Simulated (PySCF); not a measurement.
# C₅H₂NO₂−: a tour of settings, part 2 of 2

PySCF 2.14.0. Atoms count from 0.

## Step 4: Shielding tensors: BHandHLYP/aug-cc-pVDZ in methanol

Job settings and geometry (Å):

```
{"job": {"kind": "nmr", "xc": "BHandHLYP", "basis": "aug-cc-pVDZ", "solvent": "methanol", "pop": false, "scf": {"aux": "def2-qzvpp-jkfit"}}, "charge": -1, "multiplicity": 1}
N      3.366523    -0.358852    -0.121849
C      2.206241    -0.315512    -0.088295
C      0.838439    -0.193443    -0.041707
C      0.064086     0.953656     0.078469
C     -1.262456     0.563751     0.079554
C     -1.297822    -0.849076    -0.041466
O     -2.239246    -1.642862    -0.084488
O      0.005011    -1.298732    -0.115041
H      0.457622     1.953418     0.156032
H     -2.129514     1.192307     0.156262
```

With the program's defaults for keys left out, this is: GIAO BHandHLYP/aug-cc-pVDZ NMR shielding, non-relativistic, IEF-PCM methanol.

Log:

```text
final grid: 100192 points
cycle   1  E = -396.7140185444  dE =  1.792e+00  |g| = 8.835e-01  |ddm| = 1.259e+01
cycle   2  E = -396.5931538686  dE =  1.209e-01  |g| = 1.208e+00  |ddm| = 6.562e+00
cycle   3  E = -396.8742869975  dE = -2.811e-01  |g| = 1.282e-01  |ddm| = 3.607e+00
cycle   4  E = -396.8772909262  dE = -3.004e-03  |g| = 6.721e-02  |ddm| = 4.692e-01
cycle   5  E = -396.8781848497  dE = -8.939e-04  |g| = 1.330e-02  |ddm| = 2.163e-01
cycle   6  E = -396.8782295813  dE = -4.473e-05  |g| = 5.419e-03  |ddm| = 5.540e-02
cycle   7  E = -396.8782390178  dE = -9.436e-06  |g| = 1.948e-03  |ddm| = 2.306e-02
cycle   8  E = -396.8782407545  dE = -1.737e-06  |g| = 1.004e-03  |ddm| = 1.105e-02
cycle   9  E = -396.8782412664  dE = -5.119e-07  |g| = 4.049e-04  |ddm| = 4.825e-03
cycle  10  E = -396.8782413449  dE = -7.845e-08  |g| = 9.710e-05  |ddm| = 3.032e-03
cycle  11  E = -396.8782413517  dE = -6.891e-09  |g| = 4.982e-05  |ddm| = 8.368e-04
cycle  12  E = -396.8782413528  dE = -1.036e-09  |g| = 2.466e-05  |ddm| = 4.741e-04
cycle  13  E = -396.8782413529  dE = -1.345e-10  |g| = 1.271e-05  |ddm| = 1.400e-04
converged SCF energy = -396.8782413529

GIAO shielding tensors (ppm)
atom      isotropic    diamagn.    paramagn.     s11        s22        s33       span
  0 N       -4.154     326.199    -330.352   -158.723      6.454    139.809    298.533
  1 C       76.648     287.900    -211.251    -31.352    -16.432    277.729    309.081
  2 C       98.433     218.597    -120.163     46.155    120.191    128.954     82.799
  3 C       53.893     226.808    -172.915    -48.167     39.937    169.908    218.076
  4 C      118.003     244.478    -126.475     78.119    108.516    167.372     89.253
  5 C       22.258     226.212    -203.953    -58.927     53.822     71.880    130.807
  6 O      117.867     412.905    -295.038    -15.860     52.064    317.396    333.256
  7 O       98.162     387.995    -289.833    -71.678    161.262    204.902    276.580
  8 H       23.803      33.944     -10.141     21.988     23.828     25.593      3.605
  9 H       27.270      34.529      -7.260     24.690     27.742     29.376      4.686
```

Run time: 31 s. Hardware: 1 thread of Intel Xeon Platinum 8488C, shared host; peak memory 0.89 GiB.

No reference compound was run at this level, so shieldings alone are listed.

| atoms | environment | σ (ppm) |
| --- | --- | --- |
| C5 | substituted aromatic carbon next to the ring oxygen | 22.3 |
| C3 | aromatic CH | 53.9 |
| C1 | nitrile carbon | 76.6 |
| C2 | substituted aromatic carbon next to the ring oxygen | 98.4 |
| C4 | aromatic CH | 118.0 |
| H8 | hydrogen on an aromatic CH | 23.80 |
| H9 | hydrogen on an aromatic CH | 27.27 |
| N0 | nitrile nitrogen | -4.2 |
| O7 | aromatic ring oxygen | 98.2 |
| O6 | oxygen bonded to C | 117.9 |

Ring of atoms C2, C3, C4, C5, O7: NICS(0) -8.6, NICS(1) -5.4, NICS(1)zz -15.4 ppm (means of both faces).

## Step 5: Shielding tensors: BHandHLYP/6-31G in chloroform

Same as in step 4 but for these lines:

```diff
@@ -1,2 +1,2 @@
-{"job": {"kind": "nmr", "xc": "BHandHLYP", "basis": "aug-cc-pVDZ", "solvent": "methanol", "pop": false, "scf": {"aux": "def2-qzvpp-jkfit"}}, "charge": -1, "multiplicity": 1}
+{"job": {"kind": "nmr", "xc": "BHandHLYP", "basis": "6-31G", "solvent": "chloroform", "pop": false, "scf": {"damp": 0.3}}, "charge": -1, "multiplicity": 1}
 N      3.366523    -0.358852    -0.121849
```

Level: GIAO BHandHLYP/6-31G NMR shielding, non-relativistic, IEF-PCM chloroform.

Log:

```text
damping 0.30 in the first 6 cycles
final grid: 100192 points
cycle   1  E = -396.4652528500  dE =  1.964e+00  |g| = 9.165e-01  |ddm| = 3.988e+00
cycle   2  E = -396.5619402383  dE = -9.669e-02  |g| = 6.553e-01  |ddm| = 1.847e+00
cycle   3  E = -396.5977046819  dE = -3.576e-02  |g| = 4.931e-01  |ddm| = 1.248e+00
cycle   4  E = -396.6149375539  dE = -1.723e-02  |g| = 4.032e-01  |ddm| = 1.034e+00
cycle   5  E = -396.6254508086  dE = -1.051e-02  |g| = 3.337e-01  |ddm| = 8.368e-01
cycle   6  E = -396.5838124038  dE =  4.164e-02  |g| = 5.493e-01  |ddm| = 1.032e+00
cycle   7  E = -396.4821285153  dE =  1.017e-01  |g| = 8.806e-01  |ddm| = 1.550e+00
cycle   8  E = -396.6491574773  dE = -1.670e-01  |g| = 2.857e-02  |ddm| = 8.834e-01
cycle   9  E = -396.6492665466  dE = -1.091e-04  |g| = 1.687e-02  |ddm| = 5.268e-02
cycle  10  E = -396.6493225564  dE = -5.601e-05  |g| = 2.348e-03  |ddm| = 1.855e-02
cycle  11  E = -396.6493239041  dE = -1.348e-06  |g| = 9.445e-04  |ddm| = 2.903e-03
cycle  12  E = -396.6493241567  dE = -2.526e-07  |g| = 2.510e-04  |ddm| = 1.076e-03
cycle  13  E = -396.6493242255  dE = -6.873e-08  |g| = 1.014e-04  |ddm| = 8.209e-04
cycle  14  E = -396.6493242307  dE = -5.256e-09  |g| = 4.200e-05  |ddm| = 2.645e-04
cycle  15  E = -396.6493242317  dE = -1.006e-09  |g| = 9.698e-06  |ddm| = 1.075e-04
cycle  16  E = -396.6493242318  dE = -4.002e-11  |g| = 3.838e-06  |ddm| = 2.531e-05
converged SCF energy = -396.6493242318

GIAO shielding tensors (ppm)
atom      isotropic    diamagn.    paramagn.     s11        s22        s33       span
  0 N      -13.565     343.760    -357.325   -173.570     -8.677    141.553    315.122
  1 C       84.365     263.611    -179.246    -24.248     -9.219    286.562    310.810
  2 C      101.490     257.270    -155.780     54.505    117.661    132.304     77.799
  3 C       62.258     257.786    -195.528    -31.343     46.144    171.973    203.316
  4 C      119.934     258.752    -138.817     82.205    107.752    169.845     87.639
  5 C       29.751     245.491    -215.741    -57.323     67.264     79.310    136.633
  6 O       76.003     397.540    -321.537    -79.573    -28.382    335.965    415.538
  7 O       94.260     408.152    -313.892    -94.655    154.126    223.310    317.965
  8 H       25.783      29.291      -3.508     24.858     25.482     27.009      2.151
  9 H       28.723      30.121      -1.399     26.054     28.194     31.920      5.866
```

It took 7.5 s on 1 thread of Intel Xeon Platinum 8488C, shared host; peak memory 0.58 GiB.

Key values: σ C5 29.8, C3 62.3, C1 84.4, C2 101.5, H8 25.78, H9 28.72 ppm.

## Step 6: Nuclear shieldings: PBE0/3-21G

Same as in step 5 but for these lines:

```diff
@@ -1,2 +1,2 @@
-{"job": {"kind": "nmr", "xc": "BHandHLYP", "basis": "6-31G", "solvent": "chloroform", "pop": false, "scf": {"damp": 0.3}}, "charge": -1, "multiplicity": 1}
+{"job": {"kind": "nmr", "xc": "PBE0", "basis": "3-21G", "pop": true, "scf": {"guess": "atom", "damp": 0.2}}, "charge": -1, "multiplicity": 1}
 N      3.366523    -0.358852    -0.121849
```

With the program's defaults for keys left out, this is: GIAO PBE0/3-21G NMR shielding, non-relativistic, gas phase.

Log:

```text
damping 0.20 in the first 6 cycles
final grid: 100192 points
cycle   1  E = -394.0833503930  dE =  2.592e+00  |g| = 1.055e+00  |ddm| = 4.433e+00
cycle   2  E = -394.0428047866  dE =  4.055e-02  |g| = 1.151e+00  |ddm| = 2.363e+00
cycle   3  E = -393.7717516164  dE =  2.711e-01  |g| = 1.600e+00  |ddm| = 2.815e+00
cycle   4  E = -392.5172881295  dE =  1.254e+00  |g| = 2.823e+00  |ddm| = 5.309e+00
cycle   5  E = -391.0501507103  dE =  1.467e+00  |g| = 3.792e+00  |ddm| = 7.215e+00
cycle   6  E = -365.5318086727  dE =  2.552e+01  |g| = 8.270e+00  |ddm| = 3.824e+01
cycle   7  E = -306.8897023625  dE =  5.864e+01  |g| = 1.002e+01  |ddm| = 5.534e+01
cycle   8  E = -378.0450017676  dE = -7.116e+01  |g| = 4.702e+00  |ddm| = 4.889e+01
cycle   9  E = -366.7939737179  dE =  1.125e+01  |g| = 7.924e+00  |ddm| = 4.010e+01
cycle  10  E = -391.7765457127  dE = -2.498e+01  |g| = 3.374e+00  |ddm| = 3.671e+01
[... 3 cycles left out ...]
cycle  14  E = -394.2874540069  dE = -1.591e-01  |g| = 3.163e-01  |ddm| = 1.374e+00
cycle  15  E = -394.3077801251  dE = -2.033e-02  |g| = 1.168e-01  |ddm| = 3.989e-01
cycle  16  E = -394.3103924064  dE = -2.612e-03  |g| = 4.575e-02  |ddm| = 1.728e-01
cycle  17  E = -394.3108327626  dE = -4.404e-04  |g| = 1.806e-02  |ddm| = 6.143e-02
cycle  18  E = -394.3109067456  dE = -7.398e-05  |g| = 2.924e-03  |ddm| = 2.198e-02
cycle  19  E = -394.3109085262  dE = -1.781e-06  |g| = 1.469e-03  |ddm| = 4.736e-03
cycle  20  E = -394.3109089832  dE = -4.570e-07  |g| = 3.714e-04  |ddm| = 1.794e-03
cycle  21  E = -394.3109090092  dE = -2.593e-08  |g| = 1.374e-04  |ddm| = 4.558e-04
cycle  22  E = -394.3109090143  dE = -5.131e-09  |g| = 4.806e-05  |ddm| = 2.470e-04
cycle  23  E = -394.3109090148  dE = -5.188e-10  |g| = 1.236e-05  |ddm| = 6.920e-05
converged SCF energy = -394.3109090148

GIAO shielding tensors (ppm)
atom      isotropic    diamagn.    paramagn.     s11        s22        s33       span
  0 N        7.594     349.761    -342.167   -142.359      4.371    160.769    303.128
  1 C       98.691     247.743    -149.052      4.249     19.188    272.637    268.388
  2 C      116.469     249.632    -133.163     82.259    126.976    140.170     57.911
  3 C       91.726     250.902    -159.175     13.827     83.208    178.144    164.318
  4 C      135.970     253.741    -117.771    100.825    129.084    178.001     77.175
  5 C       59.463     238.864    -179.401    -16.707     88.519    106.576    123.283
  6 O       72.461     400.661    -328.199    -79.687    -43.750    340.821    420.508
  7 O      128.734     398.860    -270.126    -52.446    177.624    261.023    313.469
  8 H       26.921      30.439      -3.518     26.448     26.574     27.740      1.292
  9 H       29.487      31.488      -2.001     26.699     28.385     33.377      6.678
```

Wall time 9.3 s (1 thread of Intel Xeon Platinum 8488C, shared host); peak memory 0.59 GiB.


## Step 7: Side by side: NMR shifts

Isotropic shieldings (ppm) of some atoms, chosen among heavy atoms and hydrogens apart, with basis size and wall time:

| run | C5 | C3 | C1 | H8 | H9 | O7 | O6 | functions | time |
| --- | --- | --- | --- | --- | --- | --- | --- | --- | --- |
| BHandHLYP/aug-cc-pVDZ in methanol | 22.3 | 53.9 | 76.6 | 23.80 | 27.27 | 98.2 | 117.9 | 202 | 31 s |
| BHandHLYP/6-31G in chloroform | 29.8 | 62.3 | 84.4 | 25.78 | 28.72 | 94.3 | 76.0 | 76 | 7.5 s |
| PBE0/3-21G | 59.5 | 91.7 | 98.7 | 26.92 | 29.49 | 128.7 | 72.5 | 76 | 9.3 s |

## Step 8: What came out

The summary covers parts 1 to 2.

| quantity | value |
| --- | --- |
| largest coupling of the table (PBE0/IGLO-II) | 1J(C,H) C4–H9, 163.2 Hz |
| shieldings of C, H, N (BHandHLYP/aug-cc-pVDZ, methanol) | C5 22.3, C3 53.9, C1 76.6, C2 98.4, C4 118.0, H8 23.8, H9 27.3, N0 -4.2 ppm and more |
| range of the shielding of O6 | 72.5 to 117.9 ppm |
| property runs in this session | 5, of which 0 failed and 1 gave unsound results |

Single values in the summary come from the first run of each kind that ended normally (PBE0/IGLO-II; BHandHLYP/aug-cc-pVDZ), which need not be the best level. Of the pairs tabulated at PBE0/IGLO-II, C4–H9 couples most strongly (163.2 Hz; Fermi contact 161.7 Hz). At BHandHLYP/aug-cc-pVDZ: Shielding is most anisotropic at O6 (span 333 ppm, paramagnetic term -295 ppm). NICS(1)zz of -15 ppm above the planar ring from C2 marks a diatropic (aromatic) ring current. In ppm, O6 moves most: its shielding spreads over 45.4 ppm, from 72.5 (PBE0/3-21G) to 117.9 (BHandHLYP/aug-cc-pVDZ in methanol).
